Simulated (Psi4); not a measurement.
# CSeO (SMILES O=C=[Se]): MP3/def2-TZVP

Aim: the vertical ionisation energy of CSeO at MP3/def2-TZVP, from 2 runs. 

The results are computed with Psi4 1.11.

## Step 1: The structure to begin with

CSeO has 3 atoms, charge 0, and is taken as a singlet. As SMILES, `O=C=[Se]`. Geometry: relaxed at PBE0-D4/def2-TZVP.

Bond lengths: O1–C2 1.149 Å, C2–Se3 1.707 Å. Angles: O1–C2–Se3 180.0°.

## Step 2: A single-point energy at MP3/def2-TZVP

run.py reads:

```python
import psi4

psi4.set_memory(2200000000)
psi4.set_num_threads(1)
psi4.core.set_output_file('run.log', False)

mol = psi4.geometry("""
0 1
O     -0.819960     0.994920    -0.346520
C     -0.114120     0.138480    -0.048230
Se     0.934090    -1.133390     0.394750
symmetry c1
""")

psi4.set_options({
    'puream': True,
    'e_convergence': 1e-09,
    'd_convergence': 1e-08,
    'scf_type': 'pk',
    'num_frozen_docc': 11,
    'mp_type': 'conv',
})

e_tot, wfn = psi4.energy("mp3/def2-TZVP", return_wfn=True)
print(f'mp3/def2-TZVP energy: {e_tot:.10f} Eh')
```

Started as:

```
$ python run.py
```

run.log:

```text
[...]
  Running in c1 symmetry.
[...]
  Nuclear repulsion =  135.757233553286994
[...]
  Multiplicity = 1
[...]
  Nalpha       = 24
  Nbeta        = 24
[...]
    Number of basis functions: 110
[...]
   @RHF iter   1: -2512.04655374979302   -2.87336e+00   1.64364e-02 DIIS/ADIIS
[...]
   @RHF iter  12: -2512.63223885757589   -4.54747e-12   3.65959e-09 DIIS
[...]
    Orbital Energies [Eh]
    ---------------------
    Doubly Occupied:
       1A   -460.854504     2A    -60.658904     3A    -54.259784
       4A    -54.258608     5A    -54.258608     6A    -20.668166
       7A    -11.438884     8A     -8.925016     9A     -6.660813
      10A     -6.653659    11A     -6.653659    12A     -2.651104
      13A     -2.645553    14A     -2.645553    15A     -2.637349
      16A     -2.637349    17A     -1.519169    18A     -1.025772
      19A     -0.786850    20A     -0.663135    21A     -0.663135
      22A     -0.611929    23A     -0.387318    24A     -0.387318
[...]
  @RHF Final Energy: -2512.63223885757589
   => Energetics <=
    Nuclear Repulsion Energy =            135.7572335532869943
    One-Electron Energy =               -3767.6746637000842384
    Two-Electron Energy =                1119.2851912892213022
    Total Energy =                      -2512.6322388575763398
[...]
 Multipole Moments:
 ------------------------------------------------------------------------------------
     Multipole            Electronic (a.u.)      Nuclear  (a.u.)        Total (a.u.)
 ------------------------------------------------------------------------------------
 L = 1.  Multiply by 2.5417464519 to convert [e a0] to [Debye]
 Dipole X            :         -0.0000198            0.0000204            0.0000006
 Dipole Y            :         -0.0000032            0.0000033            0.0000001
 Dipole Z            :         -7.1307567            6.9137847           -0.2169720
 Magnitude           :                                                    0.2169720
[...]
	SCS-MP2 Total Energy (a.u.)        : -2513.24183600499146
	SOS-MP2 Total Energy (a.u.)        : -2513.22610841679307
[...]
	SOS-PI-MP2 Total Energy (a.u.)     : -2513.27179069057865
[...]
	MP2 Total Energy (a.u.)            : -2513.27329118138732
[...]
	SCS-MP3 Total Energy (a.u.)        : -2513.23790787274083
[...]
	MP3 Total Energy (a.u.)            : -2513.25757865238438
[...]
```

The script printed:

```text
mp3/def2-TZVP energy: -2513.2575786524 Eh
```

Wall time 19 s (1 thread of AMD EPYC 7R43 (Zen 3), shared host); peak memory 1.1 GiB.

## Step 3: The doublet cation, same level

run_ase.py reads:

```python
import numpy as np
from ase.calculators.psi4 import Psi4
from ase import Atoms

a = Atoms(['O', 'C', 'Se'], positions=[
    [-0.819960, 0.994920, -0.346520],
    [-0.114120, 0.138480, -0.048230],
    [0.934090, -1.133390, 0.394750],
])
calc = Psi4(atoms=a, method='mp3', basis='def2-TZVP', memory='2200MB', num_threads=1, charge=1, multiplicity=2, label='calc', reference='uhf')
calc.psi4.set_options({'puream': True, 'e_convergence': 1e-09, 'd_convergence': 1e-08, 'scf_type': 'pk', 'num_frozen_docc': 11, 'maxiter': 100, 'mp_type': 'conv'})
a.calc = calc

print(f'energy: {a.get_potential_energy():.6f} eV')
```

Started as:

```
$ python run_ase.py
```

calc.dat:

```text
[...]
  Running in c1 symmetry.
[...]
  Nuclear repulsion =  135.757233553286966
[...]
  Multiplicity = 2
[...]
  Nalpha       = 24
  Nbeta        = 23
[...]
    Number of basis functions: 110
[...]
   @UHF iter   1: -2511.79468404199588   -2.62149e+00   1.55098e-02 DIIS/ADIIS
[...]
   @UHF iter  21: -2512.28462669013379   -5.45697e-12   4.05073e-09 DIIS
[...]
   @S^2 Observed:                8.443462590E-01
[...]
    Orbital Energies [Eh]
    ---------------------
    Alpha Occupied:
       1A   -461.183511     2A    -60.985437     3A    -54.589582
       4A    -54.585317     5A    -54.583787     6A    -20.971498
       7A    -11.693230     8A     -9.253515     9A     -6.993801
      10A     -6.983970    11A     -6.975417    12A     -2.979090
      13A     -2.976874    14A     -2.966784    15A     -2.964289
      16A     -2.962520    17A     -1.805546    18A     -1.343125
      19A     -1.062782    20A     -0.958307    21A     -0.936050
      22A     -0.906489    23A     -0.738065    24A     -0.683206
    Alpha Virtual:
      25A     -0.160898    26A     -0.150547    27A     -0.100245
[...]
  @UHF Final Energy: -2512.28462669013379
   => Energetics <=
    Nuclear Repulsion Energy =            135.7572335532869658
    One-Electron Energy =               -3753.0208514991672928
    Two-Electron Energy =                1104.9789912557464504
    Total Energy =                      -2512.2846266901342460
  UHF NO Occupations:
  HONO-2 :   22  A 1.9958987
  HONO-1 :   23  A 1.9597353
[...]
 Multipole Moments:
 ------------------------------------------------------------------------------------
     Multipole            Electronic (a.u.)      Nuclear  (a.u.)        Total (a.u.)
 ------------------------------------------------------------------------------------
 L = 1.  Multiply by 2.5417464519 to convert [e a0] to [Debye]
 Dipole X            :          4.2189706           -4.2464129           -0.0274423
 Dipole Y            :         -5.1191710            5.1524716            0.0333006
 Dipole Z            :          1.7829580           -1.7945563           -0.0115983
 Magnitude           :                                                    0.0446826
[...]
	SCS-MP2 Total Energy (a.u.)        : -2512.84925495210337
	SOS-MP2 Total Energy (a.u.)        : -2512.83524355744430
[...]
	SOS-PI-MP2 Total Energy (a.u.)     : -2512.87759870108357
[...]
	MP2 Total Energy (a.u.)            : -2512.87727774142149
[...]
	SCS-MP3 Total Energy (a.u.)        : -2512.84770128503988
[...]
	MP3 Total Energy (a.u.)            : -2512.87106307316662
[...]
```

Standard output:

```text
energy: -68378.704527 eV
```

Wall time 47 s (1 thread of AMD EPYC 7R43 (Zen 3), shared host); peak memory 1.1 GiB.

## Step 4: What came out

At MP3/def2-TZVP, 11 core orbitals frozen:

| quantity | value |
| --- | --- |
| singlet CSeO: total energy | -2513.25758 Eh |
| singlet CSeO: HOMO energy (Hartree–Fock orbitals) | -10.54 eV |
| singlet CSeO: LUMO energy (Hartree–Fock orbitals) | 2.74 eV |
| singlet CSeO: HOMO–LUMO gap (Hartree–Fock orbitals) | 13.28 eV |
| singlet CSeO: correlation energy (11 core orbitals frozen) | -625.3 mEh |
| doublet cation: total energy | -2512.87106 Eh |
| doublet cation: HOMO energy (Hartree–Fock orbitals) (highest over α and β) | -17.93 eV |
| doublet cation: LUMO energy (Hartree–Fock orbitals) (lowest over α and β) | -8.45 eV |
| doublet cation: correlation energy (11 core orbitals frozen) | -586.4 mEh |
| doublet cation: ⟨S²⟩ of the reference determinant | 0.844 |
| vertical ionisation energy (to the doublet cation) | 10.518 eV |

What this shows: The vertical ionisation energy comes to 10.52 eV (243 kcal/mol).
